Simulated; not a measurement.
# Fe3PO7 (Grattarolaite): the cost of one run

Computed with an electronic-structure code (DFT PBE+U (U_eff = 4 eV on Fe 3d), scalar-relativistic, plane waves, PAW, unless a step's input says otherwise).

### Step 1. The structure to begin with

Symmetry: R3m, No. 160, trigonal system. Conventional cell: a = 8.131 Å, b = 8.131 Å, c = 6.932 Å, α = 90.00°, β = 90.00°, γ = 120.00°. Around Fe (site symmetry m) lie 5 O at 1.90 to 2.21 Å. Around P (site symmetry 3m) lie 4 O at 1.54 to 1.60 Å. Around O (site symmetry 3m) lie 1 P at 1.60 Å and 3 Fe at 2.21 Å. Around O (site symmetry m) lie 3 Fe at 1.90 to 1.96 Å. O (site symmetry m) has 1 P at 1.54 Å and 1 Fe at 1.94 Å as nearest neighbours.

As a file:

```cif
data_structure
_symmetry_space_group_name_H-M 'P 1'
_symmetry_Int_Tables_number 1
_cell_length_a 6.5873
_cell_length_b 6.5873
_cell_length_c 6.5873
_cell_angle_alpha 76.221
_cell_angle_beta 76.221
_cell_angle_gamma 76.221
_cell_volume 264.59
loop_
_atom_site_label
_atom_site_type_symbol
_atom_site_fract_x
_atom_site_fract_y
_atom_site_fract_z
_atom_site_occupancy
Fe1 Fe 0.46394 0.07391 0.07391 1
Fe2 Fe 0.07391 0.46394 0.07391 1
Fe3 Fe 0.07391 0.07391 0.46394 1
P1 P 0.99936 0.99936 0.99936 1
O1 O 0.11472 0.11472 0.11472 1
O2 O 0.00536 0.38448 0.38448 1
O3 O 0.38448 0.00536 0.38448 1
O4 O 0.38448 0.38448 0.00536 1
O5 O 0.75917 0.07338 0.07338 1
O6 O 0.07338 0.75917 0.07338 1
O7 O 0.07338 0.07338 0.75917 1
Fe4 Fe 0.96394 0.57391 0.57391 1
Fe5 Fe 0.57391 0.96394 0.57391 1
Fe6 Fe 0.57391 0.57391 0.96394 1
P2 P 0.49936 0.49936 0.49936 1
O8 O 0.61472 0.61472 0.61472 1
O9 O 0.50536 0.88448 0.88448 1
O10 O 0.88448 0.50536 0.88448 1
O11 O 0.88448 0.88448 0.50536 1
O12 O 0.25917 0.57338 0.57338 1
O13 O 0.57338 0.25917 0.57338 1
O14 O 0.57338 0.57338 0.25917 1
```

This cell comes from an earlier session at PBE+U (U_eff = 4 eV on Fe 3d): 12.027 Å³/atom at 0.00 GPa, on a 4×4×4 mesh. The large moments point both ways and cancel.

### Step 2. Field gradients and densities at the nuclei

The input, input.yaml:

```yaml
crystal:
  lattice:
    - [4.0655544013, -2.347248928, 4.6211009633]
    - [0.0, 4.694497856, 4.6211009633]
    - [-4.0655544013, -2.347248928, 4.6211009633]
  atoms:
    - { symbol: Fe, position: [0.463942147, 0.0739135346, 0.0739135346], spin: 4.15 }
    - { symbol: Fe, position: [0.0739135346, 0.463942147, 0.0739135346], spin: 4.15 }
    - { symbol: Fe, position: [0.0739135346, 0.0739135346, 0.463942147], spin: 4.15 }
    - { symbol: P, position: [-0.0006372791, -0.0006372791, -0.0006372791] }
    - { symbol: O, position: [0.1147201198, 0.1147201198, 0.1147201198] }
    - { symbol: O, position: [0.005364754, 0.3844811171, 0.3844811171] }
    - { symbol: O, position: [0.3844811171, 0.005364754, 0.3844811171] }
    - { symbol: O, position: [0.3844811171, 0.3844811171, 0.005364754] }
    - { symbol: O, position: [0.7591653264, 0.0733778409, 0.0733778409] }
    - { symbol: O, position: [0.0733778409, 0.7591653264, 0.0733778409] }
    - { symbol: O, position: [0.0733778409, 0.0733778409, 0.7591653264] }
    - { symbol: Fe, position: [0.9639421323, 0.573913524, 0.573913524], spin: -4.15 }
    - { symbol: Fe, position: [0.573913524, 0.9639421323, 0.573913524], spin: -4.15 }
    - { symbol: Fe, position: [0.573913524, 0.573913524, 0.9639421323], spin: -4.15 }
    - { symbol: P, position: [0.4993627053, 0.4993627053, 0.4993627053] }
    - { symbol: O, position: [0.6147200938, 0.6147200938, 0.6147200938] }
    - { symbol: O, position: [0.5053647648, 0.8844811218, 0.8844811218] }
    - { symbol: O, position: [0.8844811218, 0.5053647648, 0.8844811218] }
    - { symbol: O, position: [0.8844811218, 0.8844811218, 0.5053647648] }
    - { symbol: O, position: [1.2591653172, 0.573377821, 0.573377821] }
    - { symbol: O, position: [0.573377821, 1.2591653172, 0.573377821] }
    - { symbol: O, position: [0.573377821, 0.573377821, 1.2591653172] }
basis:
  ecutwfc: 420
  ecutrho_ratio: 4
kpoints:
  mp_grid: { grid: [4, 4, 4] }
hamiltonian:
  xc: pbe
  hubbard: { sites: [{ species: Fe, l: d, u_eff: 4.0 }] }
scf:
  occupations: { method: gaussian, width: 0.05 }
  lower_state_search: "off"
output:
  forces: true
  stress: true
  eigenvalues: true
  populations: true
  hubbard: { sites: [{ species: Fe, l: d }] }
  efg:
    contact_densities: true
    quadrupole_moments_barn: { O: -0.02558, Fe: 0.16 }
magnetization:
  spin_polarized: true
checkpoint:
  read: start.run
  write: ck
  compress: false
  write_wavefunctions: false
  write_every: 100000
```

It reads its starting density from start.run, saved by an earlier run on this cell.

Command:

```sh
$ dft run input.yaml --threads 8 --pin off --max-ram 22528MiB --backend cpu --events-out ev --progress --plain --runs-dir out
```

What time and memory should one allow on 8 threads of Arm Neoverse V1, shared host?

About 19 s, with a peak of 2 GiB.
